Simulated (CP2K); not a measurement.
# PM3 run of GaH2ClO (SMILES [OH][GaH][Cl])

What is the vertical ionisation energy of GaH2ClO at PM3? 

The calculation is run with CP2K 2026.2.

10 further runs of the same task are left out: 6 that didn't finish, 4 set aside as unsound or not needed.

### Step 1. The system as given

GaH2ClO: 5 atoms, total charge 0, spin state singlet. SMILES: `[OH][GaH][Cl]`. Geometry: relaxed at PBE0-D4/def2-TZVP. This is one conformer, not always the lowest.

Bond lengths: O1–Ga2 1.772 Å, Ga2–Cl3 2.145 Å, O1–H4 0.960 Å, Ga2–H5 1.541 Å. Angles: O1–Ga2–Cl3 115.0°, O1–Ga2–H5 122.5°, Cl3–Ga2–H5 122.5°, Ga2–O1–H4 113.5°.

### Step 2. A single-point energy at PM3

molecule.xyz reads:

```xyz
5

O     -1.152400     0.516000    -0.496900
Ga     0.470000     0.208100     0.146200
Cl     0.927500    -1.856600     0.504600
H     -1.672300    -0.281800    -0.622300
H      1.477200     1.340600     0.426900
```

mol.inp reads:

```
&GLOBAL
    PROJECT mol
    RUN_TYPE ENERGY
    PRINT_LEVEL MEDIUM
&END

&FORCE_EVAL
    METHOD QUICKSTEP
    &DFT
        &QS
            METHOD PM3
            EPS_DEFAULT 1.0E-10
            &SE
                &COULOMB
                    CUTOFF [angstrom] 50
                    RC_RANGE [angstrom] 0
                &END
                &EXCHANGE
                    CUTOFF [angstrom] 50
                    RC_RANGE [angstrom] 0
                &END
            &END
        &END
        &POISSON
            PERIODIC NONE
            POISSON_SOLVER ANALYTIC
        &END
        &SCF
            SCF_GUESS ATOMIC
            EPS_SCF 1.0E-07
            MAX_SCF 100
            ADDED_MOS 2
            &DIAGONALIZATION
                ALGORITHM STANDARD
            &END
            &MIXING
                METHOD DIRECT_P_MIXING
                ALPHA 0.4
            &END
        &END
        &PRINT
            &MOMENTS
                PERIODIC F
                REFERENCE COM
                MAX_MOMENT 1
            &END
            &MO ON
                ENERGIES T
                OCCUPATION_NUMBERS T
                NDIGITS 6
                &EACH
                    QS_SCF 0
                &END
                ADD_LAST NUMERIC
            &END
            &HIRSHFELD OFF
            &END
        &END
    &END
    &SUBSYS
        &CELL
            ABC 15.1 15.2 13.1
            PERIODIC NONE
        &END
        &TOPOLOGY
            COORD_FILE_NAME molecule.xyz
            COORD_FILE_FORMAT XYZ
            &CENTER_COORDINATES
            &END
        &END
    &END
&END
```

Run with:

```console
$ OMP_NUM_THREADS=1 cp2k.psmp -i mol.inp > mol.out 2>&1
```

Log:

```text
CP2K| version string:                                       CP2K version 2026.2
 CP2K| Input file name                                                   mol.inp

 GLOBAL| Basis set file name                                           BASIS_SET
 GLOBAL| Potential file name                                           POTENTIAL
 GLOBAL| Coordinate file name                                       molecule.xyz
 GLOBAL| Method name                                                        CP2K
 GLOBAL| Project name                                                        mol
 GLOBAL| Run type                                                         ENERGY
 GLOBAL| FFT library                                                       FFTW3
 GLOBAL| Diagonalization library                                       ScaLAPACK
 GLOBAL| Global print level                                               MEDIUM
 GLOBAL| Total number of message passing processes                             1
 GLOBAL| Number of threads for this process                                    1
 GLOBAL| CPU model name                                                  UNKNOWN

 CELL| Volume [angstrom^3]:                                          3006.712000
 CELL| Vector a [angstrom]:      15.100     0.000     0.000   |a| =    15.100000
 CELL| Vector b [angstrom]:       0.000    15.200     0.000   |b| =    15.200000
 CELL| Vector c [angstrom]:       0.000     0.000    13.100   |c| =    13.100000
 CELL| Angle (b,c), alpha [degree]:                                    90.000000
 CELL| Angle (a,c), beta  [degree]:                                    90.000000
 CELL| Angle (a,b), gamma [degree]:                                    90.000000
 CELL| Numerically orthorhombic:                                             YES
 CELL| Periodicity                                                          NONE

 GENERATE|  Preliminary Number of Bonds generated:                             0
 GENERATE|  Achieved consistency in connectivity generation.

                                   2008 - 2015

 SEMIEMPIRICAL|                             Coulomb Integral cutoff/taper values
 SEMIEMPIRICAL| Cutoff [a.u.]                                             94.486
 SEMIEMPIRICAL| Taper  [a.u.]                                             94.486
 SEMIEMPIRICAL| Range  [a.u.]                                              0.000

 SEMIEMPIRICAL|                            Exchange Integral cutoff/taper values
 SEMIEMPIRICAL| Cutoff [a.u.]                                             94.486
 SEMIEMPIRICAL| Taper  [a.u.]                                             94.486
 SEMIEMPIRICAL| Range  [a.u.]                                              0.000

 ATOMIC KIND INFORMATION

  1. Atomic kind: O                                     Number of atoms:       1

     Orbital Basis Set                                             Oxygen_STO-6G

       Number of orbital shell sets:                                           2
       Number of orbital shells:                                               2
       Number of primitive Cartesian functions:                               12
       Number of Cartesian basis functions:                                    4
       Number of spherical basis functions:                                    4
       Norm type:                                                              2

     AE Potential information for                                         Oxygen
       Gaussian exponent of the core charge distribution:               3.753049
       Electronic configuration (s p d ...):                       2   4   0   0

  2. Atomic kind: Ga                                    Number of atoms:       1

     Orbital Basis Set                                            Gallium_STO-6G

       Number of orbital shell sets:                                           2
       Number of orbital shells:                                               2
       Number of primitive Cartesian functions:                               12
       Number of Cartesian basis functions:                                    4
       Number of spherical basis functions:                                    4
       Norm type:                                                              2

     AE Potential information for                                        Gallium
       Gaussian exponent of the core charge distribution:               1.259763
       Electronic configuration (s p d ...):                       2   1   0   0

  3. Atomic kind: Cl                                    Number of atoms:       1

     Orbital Basis Set                                           Chlorine_STO-6G

       Number of orbital shell sets:                                           2
       Number of orbital shells:                                               2
       Number of primitive Cartesian functions:                               12
       Number of Cartesian basis functions:                                    4
       Number of spherical basis functions:                                    4
       Norm type:                                                              2

     AE Potential information for                                       Chlorine
       Gaussian exponent of the core charge distribution:               2.040608
       Electronic configuration (s p d ...):                       2   5   0   0

  4. Atomic kind: H                                     Number of atoms:       2

     Orbital Basis Set                                           Hydrogen_STO-6G

       Number of orbital shell sets:                                           1
       Number of orbital shells:                                               1
       Number of primitive Cartesian functions:                                6
       Number of Cartesian basis functions:                                    1
       Number of spherical basis functions:                                    1
       Norm type:                                                              2

     AE Potential information for                                       Hydrogen
       Gaussian exponent of the core charge distribution:              12.500000
       Electronic configuration (s p d ...):                       1   0   0   0

 MOLECULE KIND INFORMATION

 All atoms are their own molecule, skipping detailed information

 TOTAL NUMBERS AND MAXIMUM NUMBERS

  Total number of            - Atomic kinds:                                   4
                             - Atoms:                                          5
                             - Shell sets:                                     8
                             - Shells:                                         8
                             - Primitive Cartesian functions:                 48
                             - Cartesian basis functions:                     14
                             - Spherical basis functions:                     14

  Maximum angular momentum of the orbital basis functions:                     1

 MODULE QUICKSTEP: ATOMIC COORDINATES IN ANGSTROM

   Atom Kind Element         X             Y             Z       Z(eff)     Mass
      1    1 O     8      6.495150      8.374000      6.111950   6.0000  15.9994
      2    2 Ga   31      8.117550      8.066100      6.755050   3.0000  69.7230
      3    3 Cl   17      8.575050      6.001400      7.113450   7.0000  35.4530
      4    4 H     1      5.975250      7.576200      5.986550   1.0000   1.0079
      5    4 H     1      9.124750      9.198600      7.035750   1.0000   1.0079

 SCF PARAMETERS         Density guess:                                    ATOMIC
                        --------------------------------------------------------
                        max_scf:                                             100
                        max_scf_history:                                       0
                        max_diis:                                              4
                        --------------------------------------------------------
                        eps_scf:                                        1.00E-07
                        eps_scf_history:                                0.00E+00
                        eps_diis:                                       1.00E-01
                        eps_eigval:                                     1.00E-05
                        --------------------------------------------------------
                        level_shift [a.u.]:                             0.000000
                        added MOs                                         2    0
                        --------------------------------------------------------
                        Mixing method:                           DIRECT_P_MIXING
                        --------------------------------------------------------
                        No outer SCF

 PW_GRID| Information for grid number                                          1
 PW_GRID| Cutoff [a.u.]                                                      1.0
 PW_GRID| spherical cutoff:                                                   NO
 PW_GRID|   Bounds   1             -7       7                Points:          15
 PW_GRID|   Bounds   2             -7       7                Points:          15
 PW_GRID|   Bounds   3             -6       5                Points:          12
 PW_GRID| Volume element (a.u.^3)   7.515         Volume (a.u.^3)     20290.2986
 PW_GRID| Grid span                                                    FULLSPACE

 POISSON| Solver                                                        ANALYTIC
 POISSON| Periodicity                                                       NONE

 Extrapolation method: initial_guess

 Number of electrons:                                                         18
 Number of occupied orbitals:                                                  9
 Number of molecular orbitals:                                                11

 Number of orbital functions:                                                 14
 Number of independent orbital functions:                                     14

 SCF WAVEFUNCTION OPTIMIZATION

  Step     Update method      Time    Convergence         Total energy    Change
  ------------------------------------------------------------------------------
     1 P_Mix/Diag. 0.40E+00    0.0     0.78038944       -23.0902511773 -2.31E+01
     2 P_Mix/Diag. 0.40E+00    0.0     0.44826143       -23.9923216824 -9.02E-01
     3 P_Mix/Diag. 0.40E+00    0.0     0.26890785       -24.6314675249 -6.39E-01
     4 P_Mix/Diag. 0.40E+00    0.0     0.17047503       -25.0533689921 -4.22E-01
     5 P_Mix/Diag. 0.40E+00    0.0     0.10843558       -25.3217497651 -2.68E-01
     6 P_Mix/Diag. 0.40E+00    0.0     0.07353810       -25.4889994369 -1.67E-01
     7 DIIS/Diag.  0.72E-02    0.0     0.08534107       -25.5920085040 -1.03E-01
     8 DIIS/Diag.  0.10E-02    0.0     0.00809674       -25.7532329405 -1.61E-01
     9 DIIS/Diag.  0.21E-02    0.0     0.02141570       -25.7531810657  5.19E-05
    10 DIIS/Diag.  0.50E-02    0.0     0.02167784       -25.7527968626  3.84E-04
    11 DIIS/Diag.  0.29E-02    0.0     0.01272612       -25.7531474891 -3.51E-04
    12 DIIS/Diag.  0.34E-03    0.0     0.00209005       -25.7532542439 -1.07E-04
    13 DIIS/Diag.  0.94E-04    0.0     0.00031134       -25.7532563086 -2.06E-06
    14 DIIS/Diag.  0.50E-04    0.0     0.00023769       -25.7532564061 -9.74E-08
    15 DIIS/Diag.  0.19E-04    0.0     0.00011944       -25.7532564471 -4.11E-08
    16 DIIS/Diag.  0.47E-05    0.0     0.00003629       -25.7532564534 -6.24E-09
    17 DIIS/Diag.  0.36E-05    0.0     0.00001570       -25.7532564541 -7.06E-10
    18 DIIS/Diag.  0.23E-05    0.0     0.00001318       -25.7532564542 -1.41E-10
    19 DIIS/Diag.  0.55E-06    0.0     0.00000259       -25.7532564543 -4.83E-11
    20 DIIS/Diag.  0.22E-06    0.0     0.00000129       -25.7532564543 -4.90E-12
    21 DIIS/Diag.  0.16E-06    0.0     0.00000041       -25.7532564543 -1.09E-12
    22 DIIS/Diag.  0.13E-06    0.0     0.00000067       -25.7532564543 -1.07E-14
    23 DIIS/Diag.  0.82E-07    0.0     0.00000072       -25.7532564543 -3.84E-13
    24 DIIS/Diag.  0.95E-07    0.0     0.00000025       -25.7532564543  1.03E-13
    25 DIIS/Diag.  0.81E-07    0.0     0.00000013       -25.7532564543 -1.03E-13
    26 DIIS/Diag.  0.68E-07    0.0     0.00000013       -25.7532564543 -2.84E-14
    27 DIIS/Diag.  0.56E-07    0.0     0.00000006       -25.7532564543 -4.62E-14

  *** SCF run converged in    27 steps ***

  Core-core repulsion energy [eV]:                            616.40875285367395
  Core Hamiltonian energy [eV]:                             -1108.03628118579604
  Two-electron integral energy [eV]:                         -418.30843720296178
  Electronic energy [eV]:                                   -1317.19049978727685

  Total energy [eV]:                                         -700.78174693360290

  Atomic reference energy [eV]:                               699.20639421476824
  Heat of formation [kcal/mol]:                               -36.32849960309961

 MO| EIGENVALUES AND OCCUPATION NUMBERS
 MO|
 MO|  Index      Eigenvalue [a.u.]        Eigenvalue [eV]             Occupation
 MO|      1              -2.047506             -55.715465               2.000000
 MO|      2              -1.308805             -35.614399               2.000000
 MO|      3              -0.679999             -18.503714               2.000000
 MO|      4              -0.574319             -15.628008               2.000000
 MO|      5              -0.466936             -12.705987               2.000000
 MO|      6              -0.448869             -12.214352               2.000000
 MO|      7              -0.415144             -11.296642               2.000000
 MO|      8              -0.411830             -11.206476               2.000000
 MO|      9              -0.404374             -11.003563               2.000000
 MO|     10              -0.092902              -2.527982               0.000000
 MO|     11              -0.087609              -2.383960               0.000000
 MO| Sum:                                                              18.000000
 MO| E(Fermi):           -0.404374 a.u.        -11.003563 eV
 MO| Band gap:            0.311472 a.u.          8.475581 eV

 POPULATION ANALYSIS

  # Atom   Element   Kind        Atomic population                    Net charge
       1      O         1                 6.607918                     -0.607918
       2      Ga        2                 2.075749                      0.924251
       3      Cl        3                 7.487918                     -0.487918
       4      H         4                 0.794914                      0.205086
       5      H         4                 1.033501                     -0.033501
 # Total charge                          18.000000                      0.000000

 SE_DIPOLE| Dipole type                                             non-periodic
 SE_DIPOLE| Moment [a.u.]          -0.19240853      -0.98421011       0.01483299
 SE_DIPOLE| Moment [Debye]         -0.48905366      -2.50161234       0.03770171
 SE_DIPOLE| Derivative [a.u.]       0.00000000       0.00000000       0.00000000

 ENERGY| Total FORCE_EVAL ( QS ) energy [hartree]            -25.753256454274631

 MEMORY| Estimated peak process memory [MiB]                                 138

 -------------------------------------------------------------------------------
 ----                             MULTIGRID INFO                            ----
 -------------------------------------------------------------------------------
 total grid count     :          1806              cutoff [a.u.]            1.00

 -------------------------------------------------------------------------------
 -                                                                             -
 -                                T I M I N G                                  -
 -                                                                             -
 -------------------------------------------------------------------------------
 SUBROUTINE                       CALLS  ASD         SELF TIME        TOTAL TIME
                                MAXIMUM       AVERAGE  MAXIMUM  AVERAGE  MAXIMUM
 CP2K                                 1  1.0    0.002    0.002    0.031    0.031
 qs_energies                          1  2.0    0.000    0.000    0.024    0.024
 scf_env_do_scf                       1  3.0    0.000    0.000    0.023    0.023
 scf_env_do_scf_inner_loop           27  4.0    0.001    0.001    0.023    0.023
 qs_scf_new_mos                      27  5.0    0.000    0.000    0.017    0.017
 calculate_dm_sparse                 27  6.0    0.000    0.000    0.011    0.011
 cp_dbcsr_plus_fm_fm_t               27  7.0    0.000    0.000    0.011    0.011
 dbcsr_multiply_generic              27  8.0    0.001    0.001    0.008    0.008
 qs_ks_update_qs_env                 27  5.0    0.000    0.000    0.005    0.005
 make_m2s                            54  9.0    0.000    0.000    0.004    0.004
 rebuild_ks_matrix                   27  6.0    0.000    0.000    0.004    0.004
 build_se_fock_matrix                27  7.0    0.000    0.000    0.004    0.004
 build_fock_matrix_coulomb           27  8.0    0.000    0.000    0.004    0.004
 dbcsr_finalize                     472 10.2    0.001    0.001    0.003    0.003
 qs_init_subsys                       1  2.0    0.000    0.000    0.003    0.003
 -------------------------------------------------------------------------------

 -------------------------------------------------------------------------------
```

Wall time 0.22 s (1 thread of Arm Neoverse V2, shared host).

(Continued in part 2 of 2.)
